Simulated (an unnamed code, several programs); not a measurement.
Stannite Ag2CdSnSe4, relaxed with r2SCAN in the unnamed code (plane waves, PAW): space group I-42m (No. 121), tetragonal; conventional cell a = 6.015 Å, c = 12.401 Å, 28.04 Å³ an atom. Ag has 4 Se at 2.64 Å; Cd has 4 Se at 2.68 Å; Sn has 4 Se at 2.56 Å; Se has 1 Sn at 2.56 Å and 2 Ag at 2.64 Å and 1 Cd at 2.68 Å. The cell was then scaled with its shape and fractional coordinates held, which makes it stiffer than a relaxed compression. The calculation is spin-unpolarised, and the structure need not be a phase that has been made.

| V (Å³/atom) | E (meV/atom) |
| --- | --- |
| 26.357 | 18.65 |
| 27.198 | 4.36 |
| 28.039 | 0.00 |
| 29.722 | 14.96 |

(1) Pass a cubic E = c₀ + c₁u + c₂u² + c₃u³, with u = V − 27.829 Å³, through these points.

(2) Where is the minimum, and what bulk modulus follows?

(3) Predict the energy and the pressure at the withheld volume, 28.880 Å³.

Results:

(1) c₀ = 0.24, c₁ = -2.438, c₂ = 6.207, c₃ = -0.4292 (meV and Å³).

(2) dE/du = 0 at u = +0.201, so V₀ = 28.03 Å³. B = V₀ d²E/dV² = 28.03 × (2c₂ + 6c₃u) = 28.03 × 11.899 = 334 meV/Å³, and 1 meV/Å³ is 0.16022 GPa: 53 GPa. A third-order Birch-Murnaghan fit to all five points gives 28.03 Å³ and 53 GPa.

(3) With u = +1.051: E ≈ 4.04 meV and P = −dE/dV ≈ -1.47 GPa. The run gives 3.98 meV and, from its stress, -1.46 GPa.

Run times: 5 of the runs behind this (r2SCAN single point; inputs of 8 atoms) took 52 to 59 s of wall time each (median 55 s), on 2 threads of Arm Neoverse V1. Launch command: `dft run input.yaml --threads 2 --pin off --max-ram 3686MiB --backend cpu --events-out ev --progress --plain --runs-dir out`. The hosts were shared with other jobs. The unnamed code was a development build.
